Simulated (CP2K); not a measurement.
# SiHBrF2 (SMILES F[SiH](F)Br), step by step, part 2 of 2

CP2K 2026.2. Earlier steps stand in the parts before.

**5. Energy and forces at GFN1-xTB (run 4)**

The input, gas.inp:

```
&GLOBAL
    PROJECT gas
    RUN_TYPE ENERGY_FORCE
    PRINT_LEVEL MEDIUM
&END GLOBAL

&FORCE_EVAL
    METHOD QUICKSTEP
    &DFT
        &QS
            METHOD XTB
            EPS_DEFAULT 1.0E-10
            &XTB
                GFN_TYPE 1
                CHECK_ATOMIC_CHARGES F
            &END XTB
        &END QS
        &POISSON
            PERIODIC NONE
            POISSON_SOLVER ANALYTIC
        &END POISSON
        &SCF
            SCF_GUESS ATOMIC
            EPS_SCF 1.0E-06
            MAX_SCF 100
            ADDED_MOS 2
            &DIAGONALIZATION
                ALGORITHM STANDARD
            &END DIAGONALIZATION
            &MIXING
                METHOD BROYDEN_MIXING
                ALPHA 0.4
                NBUFFER 8
            &END MIXING
            &SMEAR ON
                METHOD FERMI_DIRAC
                ELECTRONIC_TEMPERATURE [K] 300
            &END SMEAR
        &END SCF
        &PRINT
            &MOMENTS
                PERIODIC F
                REFERENCE COM
                MAX_MOMENT 1
            &END MOMENTS
            &MO ON
                ENERGIES T
                OCCUPATION_NUMBERS T
                NDIGITS 6
                &EACH
                    QS_SCF 0
                &END EACH
                ADD_LAST NUMERIC
            &END MO
            &HIRSHFELD OFF
            &END HIRSHFELD
        &END PRINT
    &END DFT
    &SUBSYS
        ! box in angstrom
        &CELL
            ABC 10.9 11.4 10.8
            PERIODIC NONE
        &END CELL
        &COORD
            UNIT bohr
            F     -0.5468905    -2.9800792     2.9841648
            Si     0.1128129    -2.2264564     0.1758428
            F      0.3972204     2.9795312    -0.0325033
            Br    -2.9126387    -3.5141158    -2.3142493
            H      2.5562287    -3.3228755    -0.5343163
        &END COORD
        &TOPOLOGY
            &CENTER_COORDINATES
            &END CENTER_COORDINATES
        &END TOPOLOGY
    &END SUBSYS
    ! extra output
    &PRINT
        &FORCES ON
        &END FORCES
    &END PRINT
&END FORCE_EVAL
```

Run with:

```sh
OMP_NUM_THREADS=1 cp2k.psmp gas.inp > gas.out
```

Output:

```text
CP2K| version string:                                       CP2K version 2026.2
 CP2K| Input file name                                                   gas.inp

[... 50 lines left out ...]
 xTB| tblite SCC mixer min weight:                                     1.000E+00
[... 1 line left out ...]
 xTB| tblite SCC mixer weight factor:                                  1.000E-02
[... 154 lines left out ...]
 *** WARNING in qs_mo_occupation.F:754 :: Fermi-Dirac smearing includes ***
[... 9 lines left out ...]
 *** WARNING in qs_mo_occupation.F:754 :: Fermi-Dirac smearing includes ***
[... 102 lines left out ...]
  Core Hamiltonian energy:                                    -16.73528773373618
[... 1 line left out ...]
  Electronic energy:                                            0.06399912942206
[... 1 line left out ...]
  Dispersion energy:                                           -0.00144581054567
[... 2 lines left out ...]
  Fermi energy:                                                -0.37429332484890
[... 1 line left out ...]
  Total energy:                                               -16.62217127486041
  Total energy (extrapolated to T->0):                        -16.62217127486041

 *******************************************************************************
 *   ___                                                                       *
 *  /   \                                                                      *
 * [ABORT]                                                                     *
 *  \___/     SCF run NOT converged. To continue the calculation regardless,   *
 *    |             please set the keyword IGNORE_CONVERGENCE_FAILURE.         *
 *  O/|                                                                        *
 * /| |                                                                        *
 * / \                                                            qs_scf.F:702 *
 *******************************************************************************

 ===== Routine Calling Stack =====

            4 scf_env_do_scf
            3 qs_energies
            2 qs_forces
            1 CP2K
--------------------------------------------------------------------------
```

Run time: 1.2 s. Hardware: 1 thread of Intel Xeon 6975P-C (Granite Rapids), shared host; peak memory 0.19 GiB.

The run stopped without converging.

**6. Energy and gradient at GFN1-xTB (run 5)**

The input, mol.inp:

```
&GLOBAL
  PROJECT_NAME mol
  RUN_TYPE ENERGY_FORCE
  PRINT_LEVEL MEDIUM
&END GLOBAL
&FORCE_EVAL
  METHOD QUICKSTEP
  &DFT
    &QS
      METHOD XTB
      EPS_DEFAULT 1.0E-10
      &XTB
        GFN_TYPE 1
        CHECK_ATOMIC_CHARGES F
      &END XTB
    &END QS
    # no periodic images
    &POISSON
      PERIODIC NONE
      POISSON_SOLVER ANALYTIC
    &END POISSON
    # self-consistent field
    &SCF
      SCF_GUESS ATOMIC
      EPS_SCF 1.0E-06
      MAX_SCF 100
      ADDED_MOS 2
      &DIAGONALIZATION
        ALGORITHM STANDARD
      &END DIAGONALIZATION
      &MIXING
        METHOD BROYDEN_MIXING
        ALPHA 0.4
        NBUFFER 8
      &END MIXING
      &SMEAR ON
        METHOD FERMI_DIRAC
        ELECTRONIC_TEMPERATURE [K] 300
      &END SMEAR
    &END SCF
    # extra output
    &PRINT
      &MOMENTS
        PERIODIC F
        REFERENCE COM
        MAX_MOMENT 1
      &END MOMENTS
      &MO ON
        ENERGIES T
        OCCUPATION_NUMBERS T
        NDIGITS 6
        &EACH
          QS_SCF 0
        &END EACH
        ADD_LAST NUMERIC
      &END MO
      &HIRSHFELD OFF
      &END HIRSHFELD
    &END PRINT
  &END DFT
  &SUBSYS
    # vacuum box
    &CELL
      ABC 10.9 11.8 10.8
      PERIODIC NONE
    &END CELL
    &COORD
      UNIT bohr
      F     -0.5875140    -3.7236845     3.0139242
      Si     0.0721894    -2.9700618     0.2056022
      F      0.3972204     2.9795312    -0.0325033
      Br    -2.9532621    -4.2577211    -2.2844899
      H      2.5156053    -4.0664809    -0.5045569
    &END COORD
    &TOPOLOGY
      &CENTER_COORDINATES
      &END CENTER_COORDINATES
    &END TOPOLOGY
  &END SUBSYS
  &PRINT
    &FORCES ON
    &END FORCES
  &END PRINT
&END FORCE_EVAL
```

Run with:

```sh
OMP_NUM_THREADS=1 cp2k.psmp -i mol.inp -o mol.out
```

Output:

```text
CP2K| version string:                                       CP2K version 2026.2
 CP2K| Input file name                                                   mol.inp

[... 51 lines left out ...]
 xTB| tblite SCC mixer max weight:                                     1.000E+05
[... 154 lines left out ...]
 *** WARNING in qs_mo_occupation.F:754 :: Fermi-Dirac smearing includes ***
[... 15 lines left out ...]
 *** WARNING in qs_mo_occupation.F:754 :: Fermi-Dirac smearing includes ***
[... 15 lines left out ...]
 *** WARNING in qs_mo_occupation.F:754 :: Fermi-Dirac smearing includes ***
[... 14 lines left out ...]
 *** WARNING in qs_mo_occupation.F:754 :: Fermi-Dirac smearing includes ***
[... 98 lines left out ...]
  Core Hamiltonian energy:                                    -16.70384719477117
[... 2 lines left out ...]
  DFTB3 3rd order energy:                                       0.00502687049814
[... 3 lines left out ...]
  Fermi energy:                                                -0.37974510760477
[... 1 line left out ...]
  Total energy:                                               -16.58530056953851
  Total energy (extrapolated to T->0):                        -16.58530056760311

 *******************************************************************************
 *   ___                                                                       *
 *  /   \                                                                      *
 * [ABORT]                                                                     *
 *  \___/     SCF run NOT converged. To continue the calculation regardless,   *
 *    |             please set the keyword IGNORE_CONVERGENCE_FAILURE.         *
 *  O/|                                                                        *
 * /| |                                                                        *
 * / \                                                            qs_scf.F:702 *
 *******************************************************************************

 ===== Routine Calling Stack =====

            4 scf_env_do_scf
            3 qs_energies
            2 qs_forces
            1 CP2K
```

It took 1.2 s on 1 thread of Intel Xeon 6975P-C (Granite Rapids), shared host; peak memory 0.19 GiB.

The run stopped without converging.

**7. Energy and gradient at GFN1-xTB (run 6)**

The input, job.inp:

```
&FORCE_EVAL
 METHOD Quickstep
 &DFT
  CHARGE 0
  MULTIPLICITY 1
  &QS
   METHOD XTB
   EPS_DEFAULT 1.0E-10
   &XTB
    GFN_TYPE 1
    CHECK_ATOMIC_CHARGES F
   &END XTB
  &END QS
  &POISSON
   PERIODIC NONE
   POISSON_SOLVER ANALYTIC
  &END POISSON
  &SCF
   SCF_GUESS ATOMIC
   EPS_SCF 1.0E-06
   MAX_SCF 100
   ADDED_MOS 2
   &DIAGONALIZATION
    ALGORITHM STANDARD
   &END DIAGONALIZATION
   &MIXING
    METHOD BROYDEN_MIXING
    ALPHA 0.4
    NBUFFER 8
   &END MIXING
   &SMEAR ON
    METHOD FERMI_DIRAC
    ELECTRONIC_TEMPERATURE [K] 300
   &END SMEAR
  &END SCF
  &PRINT
   &MOMENTS
    PERIODIC F
    REFERENCE COM
    MAX_MOMENT 1
   &END MOMENTS
   &MO ON
    ENERGIES T
    OCCUPATION_NUMBERS T
    NDIGITS 6
    &EACH
     QS_SCF 0
    &END EACH
    ADD_LAST NUMERIC
   &END MO
   &HIRSHFELD OFF
   &END HIRSHFELD
  &END PRINT
 &END DFT
 &SUBSYS
  &CELL
   ABC [angstrom] 10.9 12.6 10.8
   PERIODIC NONE
  &END CELL
  &COORD
   UNIT bohr
   F     -0.6687722    -5.2110823     3.0734487
   Si    -0.0090688    -4.4574595     0.2651267
   F      0.3972204     2.9795312    -0.0325033
   Br    -3.0345203    -5.7451189    -2.2249654
   H      2.4343471    -5.5538786    -0.4450324
  &END COORD
  &TOPOLOGY
   &CENTER_COORDINATES
   &END CENTER_COORDINATES
  &END TOPOLOGY
 &END SUBSYS
 &PRINT
  &FORCES ON
  &END FORCES
 &END PRINT
&END FORCE_EVAL

&GLOBAL
 PROJECT job
 RUN_TYPE ENERGY_FORCE
 PRINT_LEVEL MEDIUM
&END GLOBAL
```

Run with:

```sh
OMP_NUM_THREADS=1 cp2k.psmp job.inp > job.out
```

Output:

```text
CP2K| version string:                                       CP2K version 2026.2
 CP2K| Input file name                                                   job.inp

[... 50 lines left out ...]
 xTB| tblite SCC mixer min weight:                                     1.000E+00
[... 167 lines left out ...]
 *** WARNING in qs_mo_occupation.F:754 :: Fermi-Dirac smearing includes ***
[... 33 lines left out ...]
 *** WARNING in qs_mo_occupation.F:754 :: Fermi-Dirac smearing includes ***
[... 34 lines left out ...]
 *** WARNING in qs_mo_occupation.F:754 :: Fermi-Dirac smearing includes ***
[... 35 lines left out ...]
 *** WARNING in qs_mo_occupation.F:754 :: Fermi-Dirac smearing includes ***
[... 41 lines left out ...]
 *** WARNING in qs_mo_occupation.F:754 :: Fermi-Dirac smearing includes ***
[... 66 lines left out ...]
  Core Hamiltonian energy:                                    -16.71802348746067
[... 6 lines left out ...]
  Fermi energy:                                                -0.33631873759275
[... 1 line left out ...]
  Total energy:                                               -16.29495142594014
  Total energy (extrapolated to T->0):                        -16.29495142594014

 *******************************************************************************
 *   ___                                                                       *
 *  /   \                                                                      *
 * [ABORT]                                                                     *
 *  \___/     SCF run NOT converged. To continue the calculation regardless,   *
 *    |             please set the keyword IGNORE_CONVERGENCE_FAILURE.         *
 *  O/|                                                                        *
 * /| |                                                                        *
 * / \                                                            qs_scf.F:702 *
 *******************************************************************************

 ===== Routine Calling Stack =====

            4 scf_env_do_scf
            3 qs_energies
            2 qs_forces
            1 CP2K
```

It took 1.2 s on 1 thread of Intel Xeon 6975P-C (Granite Rapids), shared host; peak memory 0.19 GiB.

The run stopped without converging.

**8. What came out**

What follows sums up all 2 parts.

| quantity | value |
| --- | --- |
| run 1, GFN1-xTB: total energy | -16.77881 Eh |
| run 1, GFN1-xTB: dipole moment (from atomic charges alone) | 1.65 D |
| run 1, GFN1-xTB: HOMO energy | -12.57 eV |
| run 1, GFN1-xTB: LUMO energy | -5.01 eV |
| run 1, GFN1-xTB: HOMO–LUMO gap | 7.56 eV |
| run 1, GFN1-xTB: dispersion energy | -3.47 kJ/mol |
| run 1, GFN1-xTB: largest force on an atom | 1.315 eV/Å |
| run 2, GFN1-xTB: total energy | -16.73722 Eh |
| run 2, GFN1-xTB: dipole moment (from atomic charges alone) | 3.03 D |
| run 2, GFN1-xTB: HOMO energy | -12.87 eV |
| run 2, GFN1-xTB: LUMO energy | -6.41 eV |
| run 2, GFN1-xTB: HOMO–LUMO gap | 6.47 eV |
| run 2, GFN1-xTB: dispersion energy | -3.45 kJ/mol |
| run 2, GFN1-xTB: largest force on an atom | 4.186 eV/Å |
| run 3, GFN1-xTB: total energy | -16.67493 Eh |
| run 3, GFN1-xTB: dipole moment (from atomic charges alone) | 4.69 D |
| run 3, GFN1-xTB: HOMO energy | -11.83 eV |
| run 3, GFN1-xTB: LUMO energy | -8.20 eV |
| run 3, GFN1-xTB: HOMO–LUMO gap | 3.62 eV |
| run 3, GFN1-xTB: dispersion energy | -3.79 kJ/mol |
| run 3, GFN1-xTB: largest force on an atom | 4.131 eV/Å |
| run 4, GFN1-xTB | no result (not converged) |
| run 5, GFN1-xTB | no result (not converged) |
| run 6, GFN1-xTB | no result (not converged) |

What this shows: The dipole (run 1, GFN1-xTB) comes from point charges on the atoms alone, without atomic dipoles, so it is partial. The dipole (run 2, GFN1-xTB) comes from point charges on the atoms alone, without atomic dipoles, so it is partial. The dipole (run 3, GFN1-xTB) comes from point charges on the atoms alone, without atomic dipoles, so it is partial. 3 of the 6 runs did not end normally.
